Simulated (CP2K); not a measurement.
**CH5Al2FSe (SMILES F[CH]([AlH2])[Se][AlH2]) at IPEA1-xTB**

Aim: the energy difference between two shapes of CH5Al2FSe at IPEA1-xTB, from 2 runs. 

The results are computed with CP2K 2026.2.

3 further runs of the same task are left out: 3 set aside as unsound or not needed.

### Step 1. The structure to begin with

The species is CH5Al2FSe (10 atoms), meant as a singlet with charge 0. SMILES: `F[CH]([AlH2])[Se][AlH2]`. Geometry: a rough force-field guess. This is one conformer, not always the lowest.

Bond lengths: F1–C2 1.370 Å, C2–Al3 1.970 Å, C2–Se4 1.950 Å, Se4–Al5 2.353 Å, C2–H6 1.121 Å, Al3–H7 1.647 Å, Al3–H8 1.580 Å, Al5–H9 1.645 Å, Al5–H10 1.589 Å. Some angles: F1–C2–Al3 105.5°, F1–C2–Se4 113.0°, Al3–C2–Se4 108.0°, C2–Se4–Al5 96.8°, F1–C2–H6 110.1°, Al3–C2–H6 110.6°, Se4–C2–H6 109.5°, C2–Al3–H7 120.3°, C2–Al3–H8 122.8°, Se4–Al5–H9 121.4°.

### Step 2. The energy at IPEA1-xTB

The input, job.inp:

```
&GLOBAL
  PROJECT_NAME job
  RUN_TYPE ENERGY
  PRINT_LEVEL MEDIUM
&END GLOBAL
&FORCE_EVAL
  METHOD QS
  &DFT
    CHARGE 0
    MULTIPLICITY 1
    &QS
      METHOD XTB
      EPS_DEFAULT 1.0E-10
      &XTB
        GFN_TYPE TBLITE
        &TBLITE
          METHOD IPEA1
        &END TBLITE
        CHECK_ATOMIC_CHARGES F
      &END XTB
    &END QS
    &POISSON
      PERIODIC NONE
      POISSON_SOLVER ANALYTIC
    &END POISSON
    &SCF
      SCF_GUESS ATOMIC
      EPS_SCF 1.0E-06
      MAX_SCF 150
      ADDED_MOS 2
      &DIAGONALIZATION
        ALGORITHM STANDARD
      &END DIAGONALIZATION
      &MIXING
        METHOD DIRECT_P_MIXING
        ALPHA 0.4
      &END MIXING
      &SMEAR ON
        METHOD FERMI_DIRAC
        ELECTRONIC_TEMPERATURE [K] 300
      &END SMEAR
    &END SCF
    &PRINT
      &MOMENTS
        PERIODIC F
        REFERENCE COM
        MAX_MOMENT 1
      &END MOMENTS
      &MO ON
        ENERGIES T
        OCCUPATION_NUMBERS T
        NDIGITS 6
        &EACH
          QS_SCF 0
        &END EACH
        ADD_LAST NUMERIC
      &END MO
      &HIRSHFELD OFF
      &END HIRSHFELD
    &END PRINT
  &END DFT
  &SUBSYS
    &CELL
      ABC [angstrom] 16.1 18.8 14.5
      PERIODIC NONE
    &END CELL
    &COORD
      SCALED T
      F    0.37203727   0.41495745   0.54217586
      C    0.43542857   0.46226596   0.52763103
      Al   0.53690062   0.40411170   0.51838966
      Se   0.42342236   0.51557979   0.41301034
      Al   0.50991304   0.61140426   0.45405862
      H    0.43998137   0.50028191   0.58698966
      H    0.62796273   0.44230851   0.50320345
      H    0.53629193   0.32038830   0.52758966
      H    0.47409938   0.67961170   0.51301724
      H    0.60682609   0.60689894   0.43431379
    &END COORD
  &END SUBSYS
&END FORCE_EVAL
```

Started as:

```sh
OMP_NUM_THREADS=1 cp2k.psmp -i job.inp -o job.out
```

What it wrote:

```text
CP2K| version string:                                       CP2K version 2026.2
[...]
 GLOBAL| Method name                                                        CP2K
[...]
 GLOBAL| Run type                                                         ENERGY
[...]
                             - Atoms:                                         10
[...]
                             - Spherical basis functions:                     47
[...]
 Number of electrons:                                                         28
[...]
  *** SCF run converged in    11 steps ***
[...]
  Fermi energy:                                                -0.27498185455600
[...]
 TB_DIPOLE| Moment [Debye]          0.69468590       0.64316682       0.09881139
 TB_DIPOLE| Derivative [a.u.]       0.00000000       0.00000000       0.00000000
[...]
 ENERGY| Total FORCE_EVAL ( QS ) energy [hartree]            -16.720968093473122
[...]
```

Wall time 0.26 s (1 thread of Arm Neoverse V1, shared host).

### Step 3. The distorted shape, same level

The input, mol.inp:

```
&GLOBAL
  PROJECT_NAME mol
  RUN_TYPE ENERGY
  PRINT_LEVEL MEDIUM
&END GLOBAL
&FORCE_EVAL
  METHOD Quickstep
  &DFT
    &QS
      METHOD XTB
      EPS_DEFAULT 1.0E-10
      &XTB
        GFN_TYPE TBLITE
        &TBLITE
          METHOD IPEA1
        &END TBLITE
        CHECK_ATOMIC_CHARGES F
      &END XTB
    &END QS
    ! isolated system
    &POISSON
      PERIODIC NONE
      POISSON_SOLVER ANALYTIC
    &END POISSON
    ! self-consistent field
    &SCF
      SCF_GUESS ATOMIC
      EPS_SCF 1.0E-06
      MAX_SCF 150
      ADDED_MOS 2
      &DIAGONALIZATION
        ALGORITHM STANDARD
      &END DIAGONALIZATION
      &MIXING
        METHOD DIRECT_P_MIXING
        ALPHA 0.4
      &END MIXING
      &SMEAR ON
        METHOD FERMI_DIRAC
        ELECTRONIC_TEMPERATURE [K] 300
      &END SMEAR
    &END SCF
    ! extra output
    &PRINT
      &MOMENTS
        PERIODIC F
        REFERENCE COM
        MAX_MOMENT 1
      &END MOMENTS
      &MO ON
        ENERGIES T
        OCCUPATION_NUMBERS T
        NDIGITS 6
        &EACH
          QS_SCF 0
        &END EACH
        ADD_LAST NUMERIC
      &END MO
      &HIRSHFELD OFF
      &END HIRSHFELD
    &END PRINT
  &END DFT
  &SUBSYS
    ! vacuum box
    &CELL
      ABC 16.1 18.6 14.6
      PERIODIC NONE
    &END CELL
    &COORD
      SCALED T
      F    0.37338599   0.42579121   0.53065712
      C    0.43926432   0.45728347   0.52040164
      Al   0.52750394   0.41075358   0.51929842
      Se   0.41513332   0.51593766   0.41246473
      Al   0.51607916   0.61017524   0.44907123
      H    0.44224686   0.50426008   0.58753527
      H    0.62661401   0.45511815   0.50448185
      H    0.54169537   0.32182922   0.52186048
      H    0.47832904   0.67817078   0.50469116
      H    0.61046699   0.61196261   0.42391041
    &END COORD
  &END SUBSYS
&END FORCE_EVAL
```

Started as:

```sh
OMP_NUM_THREADS=1 cp2k.psmp -i mol.inp > mol.out 2>&1
```

What it wrote:

```text
CP2K| version string:                                       CP2K version 2026.2
[...]
 GLOBAL| Method name                                                        CP2K
[...]
 GLOBAL| Run type                                                         ENERGY
[...]
                             - Atoms:                                         10
[...]
                             - Spherical basis functions:                     47
[...]
 Number of electrons:                                                         28
[...]
  *** SCF run converged in    12 steps ***
[...]
  Fermi energy:                                                -0.28249211191151
[...]
 TB_DIPOLE| Moment [Debye]         -0.01287158       0.14556827       0.38328558
 TB_DIPOLE| Derivative [a.u.]       0.00000000       0.00000000       0.00000000
[...]
 ENERGY| Total FORCE_EVAL ( QS ) energy [hartree]            -16.628753302017408
[...]
```

It took 0.26 s on 1 thread of Arm Neoverse V1, shared host.

### Step 4. Outcome

At IPEA1-xTB:

| quantity | value |
| --- | --- |
| first shape: total energy | -16.72097 Eh |
| first shape: dipole moment (from atomic charges alone) | 0.95 D |
| first shape: HOMO energy | -10.60 eV |
| first shape: LUMO energy | -6.59 eV |
| first shape: HOMO–LUMO gap | 4.01 eV |
| distorted shape: total energy | -16.62875 Eh |
| distorted shape: dipole moment (from atomic charges alone) | 0.41 D |
| distorted shape: HOMO energy | -10.74 eV |
| distorted shape: LUMO energy | -6.79 eV |
| distorted shape: HOMO–LUMO gap | 3.95 eV |
| energy change with the atoms displaced | 2.509 eV |

What this shows: With the atoms displaced the energy rises by 2.51 eV (242 kJ/mol). The first shape isn't relaxed at this level, so the change isn't measured from a minimum. The dipole (first shape) comes from point charges on the atoms alone, without atomic dipoles, so it is partial. The dipole (distorted shape) comes from point charges on the atoms alone, without atomic dipoles, so it is partial.
